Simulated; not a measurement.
# LuAlP2: how the settings move a single-point run, part 2 of 2

Aim: see which settings change the result for LuAlP2, by how much, and at what cost. The cell is built on a prototype (ordering on rocksalt) and needn't be the phase found in nature.

Reference level DFT, PBE, plane waves, PAW. The steps go on from the part before.

## (6) Changed: mixing.ndim 2

The input, input.yaml:

```yaml
crystal:
  lattice:
    - [1.8762713809, 1.0832657868, 6.0868318336]
    - [-1.8762713809, 1.0832657868, 6.0868318336]
    - [0.0, -2.1665315737, 6.0868318336]
  atoms:
    - { symbol: Al, position: [1.0, 0.0, 0.0] }
    - { symbol: Lu, position: [0.5, 0.5, 0.5] }
    - { symbol: P, position: [0.2588714074, 0.2588714074, 0.2588714074] }
    - { symbol: P, position: [0.7411285926, 0.7411285926, 0.7411285926] }
kpoints:
  mp_grid: { grid: [6, 6, 6] }
hamiltonian:
  xc: pbe
scf:
  occupations: { method: fermi_dirac, width: 0.02 }
  n_extra_bands: 5
  mixing: { ndim: 2 }
  max_iter: 80
output:
  forces: true
  stress: true
  eigenvalues: true
```

The run is started by

```console
dft run input.yaml --threads 4 --pin off --max-ram 3686MiB --backend cpu --events-out ev --progress --plain --runs-dir out
```

Output (excerpt; [...] marks lines left out):

```text
Warning: RAYON_NUM_THREADS=4 ignored (pool sized by the plan → 4); use --threads N
[...]
scf.n_extra_bands = 5 over 19 filled bands (N_el = 38.0): the run solves 24 bands
[...]
Pseudopotentials: kind: paw
Pseudopotential: Al, paw, valence charge 3, recommended cutoff 420 eV (normal), Al.paw
Pseudopotential: Lu, paw, valence charge 25, recommended cutoff 420 eV (normal), Lu.paw
Pseudopotential: P, paw, valence charge 5, recommended cutoff 420 eV (normal), P.paw
Functional definition: PBE
[...]
Crystal: 4 atoms, lattice volume = 74.229 Å³
Basis set: ecut = 420 eV, 1443 PW (Γ), FFT grids on a1−a3, a2−a3, a3, exchange–correlation on 54×54×90 points (8 copies of the dense FFT grid, shifted against one another)
Bands: 24, of which v1, the nominal top of the filled ones, is band 19 counted from 1 (18 counted from 0)
Symmetry: 12 space group operations
[...]
SCF iter   1: F=—  HF=-16784.724295 eV  |F-HF|=—  |Δ(HF+E_count)|=         —  Δρ=1.90e-3  dr2=7.01e-3  ethr=1.77e-3  ⟨swp⟩=7.6  Hψ=4231  notcnv=0
[...]
SCF iter  16: F=-16784.722391 eV  HF=-16784.722391 eV  |F-HF|=2.24e-8  |Δ(HF+E_count)|=  7.60e-10  Δρ=2.75e-6  dr2=3.79e-9  ethr=2.63e-10  ⟨swp⟩=9.9  Hψ=3895  notcnv=0
[...]
SCF converged after 16 iterations
Free energy (F): -16784.722391 eV
[...]
E sigma→0 (E₀):  -16784.722032 eV
Entropy (-TS):   -0.000718 eV (-0.180 meV/atom)
Fermi energy:    10.851399 eV
[...]
--- Forces (eV/Å), atoms counted from 1 ---
  atom   1  Al     0.00000000    -0.00000000     0.00000000
  atom   2  Lu    -0.00000000     0.00000000     0.00000000
  atom   3  P      0.00000000    -0.00000000     0.06062226
  atom   4  P      0.00000000     0.00000000    -0.06062226
[...]
--- Stress (GPa, compression-positive) ---
        0.835438       0.000000       0.000000
        0.000000       0.835438      -0.000000
        0.000000      -0.000000       0.953681
  P = ⅓ Tr σ = 0.8749 GPa (8.749 kbar)
--- Band table (eV; the first three rows and the last of 32) ---
[... band rows left out ...]
[...]
```

It took 1.1 s on 4 threads of Intel Xeon 6975P-C (Granite Rapids), shared host; peak memory 0.47 GiB.

Same state: the changed mixing leaves the energy within 0.5 meV/atom.

## (7) Changing settings: occupations.method cold, occupations.width 0.05

The input, input.yaml:

```yaml
crystal:
  lattice:
    - [1.8762713809, 1.0832657868, 6.0868318336]
    - [-1.8762713809, 1.0832657868, 6.0868318336]
    - [0.0, -2.1665315737, 6.0868318336]
  atoms:
    - { symbol: Al, position: [1.0, 0.0, 0.0] }
    - { symbol: Lu, position: [0.5, 0.5, 0.5] }
    - { symbol: P, position: [0.2588714074, 0.2588714074, 0.2588714074] }
    - { symbol: P, position: [0.7411285926, 0.7411285926, 0.7411285926] }
kpoints:
  mp_grid: { grid: [6, 6, 6] }
hamiltonian:
  xc: pbe
scf:
  occupations: { method: cold, width: 0.05 }
  n_extra_bands: 5
output:
  forces: true
  stress: true
  eigenvalues: true
```

The run is started by

```console
dft run input.yaml --threads 4 --pin off --max-ram 3686MiB --backend cpu --events-out ev --progress --plain --runs-dir out
```

Output (excerpt; [...] marks lines left out):

```text
Warning: RAYON_NUM_THREADS=4 ignored (pool sized by the plan → 4); use --threads N
[...]
scf.n_extra_bands = 5 over 19 filled bands (N_el = 38.0): the run solves 24 bands
[...]
Pseudopotentials: kind: paw
Pseudopotential: Al, paw, valence charge 3, recommended cutoff 420 eV (normal), Al.paw
Pseudopotential: Lu, paw, valence charge 25, recommended cutoff 420 eV (normal), Lu.paw
Pseudopotential: P, paw, valence charge 5, recommended cutoff 420 eV (normal), P.paw
Functional definition: PBE
[...]
Crystal: 4 atoms, lattice volume = 74.229 Å³
Basis set: ecut = 420 eV, 1443 PW (Γ), FFT grids on a1−a3, a2−a3, a3, exchange–correlation on 54×54×90 points (8 copies of the dense FFT grid, shifted against one another)
Bands: 24, of which v1, the nominal top of the filled ones, is band 19 counted from 1 (18 counted from 0)
Symmetry: 12 space group operations
[...]
Free energy (F): -16784.721634 eV
[...]
E sigma→0 (E₀):  -16784.721809 eV
Entropy (-TS):   0.000524 eV (0.131 meV/atom)
Fermi energy:    10.833967 eV
Step filling:    the computed levels leave a gap of 0.0663 eV = 1.3 smearing widths at the electron count; against every level under it full and every level over it empty, smearing changes F+E_penalty+E_count by +0.490 meV and its σ→0 estimate by +0.315 meV
[...]
--- Forces (eV/Å), atoms counted from 1 ---
  atom   1  Al     0.00000000     0.00000000     0.00000000
  atom   2  Lu     0.00000000     0.00000000     0.00000000
  atom   3  P      0.00000000    -0.00000000     0.05867936
  atom   4  P      0.00000000     0.00000000    -0.05867936
[...]
--- Stress (GPa, compression-positive) ---
        0.829497       0.000000      -0.000000
        0.000000       0.829497      -0.000000
        0.000000      -0.000000       0.979620
  P = ⅓ Tr σ = 0.8795 GPa (8.795 kbar)
--- Band table (eV; the first three rows and the last of 32) ---
[... band rows left out ...]
[...]
```

Run time: 0.83 s. Hardware: 4 threads of Intel Xeon 6975P-C (Granite Rapids), shared host; peak memory 0.46 GiB.

Changing the smearing hardly moves the energy: +0.1 meV/atom.

## (8) Variant: occupations.width 0.2

The input, input.yaml:

```yaml
crystal:
  lattice:
    - [1.8762713809, 1.0832657868, 6.0868318336]
    - [-1.8762713809, 1.0832657868, 6.0868318336]
    - [0.0, -2.1665315737, 6.0868318336]
  atoms:
    - { symbol: Al, position: [1.0, 0.0, 0.0] }
    - { symbol: Lu, position: [0.5, 0.5, 0.5] }
    - { symbol: P, position: [0.2588714074, 0.2588714074, 0.2588714074] }
    - { symbol: P, position: [0.7411285926, 0.7411285926, 0.7411285926] }
kpoints:
  mp_grid: { grid: [6, 6, 6] }
hamiltonian:
  xc: pbe
scf:
  occupations: { method: fermi_dirac, width: 0.2 }
  n_extra_bands: 5
output:
  forces: true
  stress: true
  eigenvalues: true
```

The run is started by

```console
dft run input.yaml --threads 4 --pin off --max-ram 3686MiB --backend cpu --events-out ev --progress --plain --runs-dir out
```

Output (excerpt; [...] marks lines left out):

```text
Warning: RAYON_NUM_THREADS=4 ignored (pool sized by the plan → 4); use --threads N
[...]
scf.n_extra_bands = 5 over 19 filled bands (N_el = 38.0): the run solves 24 bands
[...]
Pseudopotentials: kind: paw
Pseudopotential: Al, paw, valence charge 3, recommended cutoff 420 eV (normal), Al.paw
Pseudopotential: Lu, paw, valence charge 25, recommended cutoff 420 eV (normal), Lu.paw
Pseudopotential: P, paw, valence charge 5, recommended cutoff 420 eV (normal), P.paw
Functional definition: PBE
[...]
Crystal: 4 atoms, lattice volume = 74.229 Å³
Basis set: ecut = 420 eV, 1443 PW (Γ), FFT grids on a1−a3, a2−a3, a3, exchange–correlation on 54×54×90 points (8 copies of the dense FFT grid, shifted against one another)
Bands: 24, of which v1, the nominal top of the filled ones, is band 19 counted from 1 (18 counted from 0)
Symmetry: 12 space group operations
[...]
SCF iter   1: F=—  HF=-16784.759087 eV  |F-HF|=—  |Δ(HF+E_count)|=         —  Δρ=1.53e-3  dr2=3.81e-3  ethr=1.77e-3  ⟨swp⟩=6.6  Hψ=3834  notcnv=0
[...]
SCF iter   8: F=-16784.757960 eV  HF=-16784.757960 eV  |F-HF|=5.11e-8  |Δ(HF+E_count)|=   3.23e-7  Δρ=5.42e-6  dr2=2.17e-8  ethr=2.63e-10  ⟨swp⟩=7.9  Hψ=4439  notcnv=0
[...]
SCF converged after 8 iterations
Free energy (F): -16784.757960 eV
[...]
E sigma→0 (E₀):  -16784.711772 eV
Entropy (-TS):   -0.092375 eV (-23.094 meV/atom)
Fermi energy:    11.001798 eV
[...]
--- Forces (eV/Å), atoms counted from 1 ---
  atom   1  Al     0.00000000     0.00000000     0.00000000
  atom   2  Lu     0.00000000     0.00000000    -0.00000000
  atom   3  P      0.00000000    -0.00000000     0.07068768
  atom   4  P      0.00000000     0.00000000    -0.07068768
[...]
--- Stress (GPa, compression-positive) ---
        0.696633       0.000000       0.000000
        0.000000       0.696633      -0.000000
        0.000000      -0.000000       0.958018
  P = ⅓ Tr σ = 0.7838 GPa (7.838 kbar)
--- Band table (eV; the first three rows and the last of 32) ---
[... band rows left out ...]
[...]
```

It took 1.1 s on 4 threads of Intel Xeon 6975P-C (Granite Rapids), shared host; peak memory 0.44 GiB.

Changing the smearing moves the energy by +2.6 meV/atom (σ→0 values).

## (9) All runs together

The summary covers parts 1 to 2.

| run | ending | energy change | pressure (GPa) | gap (eV) | force (eV/Å) | cycles | time |
| --- | --- | --- | --- | --- | --- | --- | --- |
| reference | converged | 0 | 0.9 | 0.00 | 0.06 | 7 | 1.1 s |
| 1: xc lda | converged | not comparable | -4.6 | 0.00 | 0.12 | 8 | 0.93 s |
| 2: occupations.method methfessel_paxton, occupations.width 0.05 | converged | 0.0 meV/atom (σ→0) | 0.9 | 0.00 | 0.06 | 7 | 0.88 s |
| 3: occupations.method gaussian, occupations.width 0.05 | converged | 0.0 meV/atom (σ→0) | 0.9 | 0.00 | 0.06 | 7 | 0.79 s |
| 4: mixing.ndim 2 | converged | 0.0 meV/atom | 0.9 | 0.00 | 0.06 | 16 | 1.1 s |
| 5: occupations.method cold, occupations.width 0.05 | converged | +0.1 meV/atom (σ→0) | 0.9 | 0.00 | 0.06 | 7 | 0.83 s |
| 6: occupations.width 0.2 | converged | +2.6 meV/atom (σ→0) | 0.8 | 0.00 | 0.07 | 8 | 1.1 s |

Times don't compare one to one where runs were asked for different outputs or read a saved state (see the inputs); cycles may leave out searches for a lower state.

Residual by cycle in the longest SCF loop of each run; runs are numbered as in the table. The quantity is the density residual dr2, in eV.

| cycle | reference | run 1 | run 2 | run 3 | run 4 | run 5 | run 6 |
| --- | --- | --- | --- | --- | --- | --- | --- |
| 1 | 0.00701 | 0.0105 | 0.00726 | 0.00711 | 0.00701 | 0.00778 | 0.00381 |
| 2 | 0.00303 | 0.00305 | 0.00176 | 0.00305 | 0.00302 | 0.00312 | 0.00202 |
| 4 | 9.6e-5 | 2.8e-5 | 7.9e-5 | 9.4e-5 | 5.7e-4 | 8.7e-5 | 4.3e-5 |
| 5 | 1.7e-5 | 1.1e-5 | 4.3e-6 | 1.7e-5 | 2.8e-4 | 9.7e-6 | 2.1e-5 |
| 6 | 8.7e-7 | 2.5e-7 | 1.3e-7 | 8.0e-7 | 1.1e-4 | 2.9e-7 | 1.6e-6 |
| 8 | - | 7.9e-9 | - | - | 2.7e-5 | - | 2.2e-8 |
| 9 | - | - | - | - | 1.0e-5 | - | - |
| 11 | - | - | - | - | 3.7e-6 | - | - |
| 12 | - | - | - | - | 1.3e-6 | - | - |
| 13 | - | - | - | - | 6.8e-7 | - | - |
| 15 | - | - | - | - | 1.6e-7 | - | - |
| 16 | - | - | - | - | 3.8e-9 | - | - |

What this shows: The pressure spans -4.6 to 0.9 GPa over the reference and the converged variants.
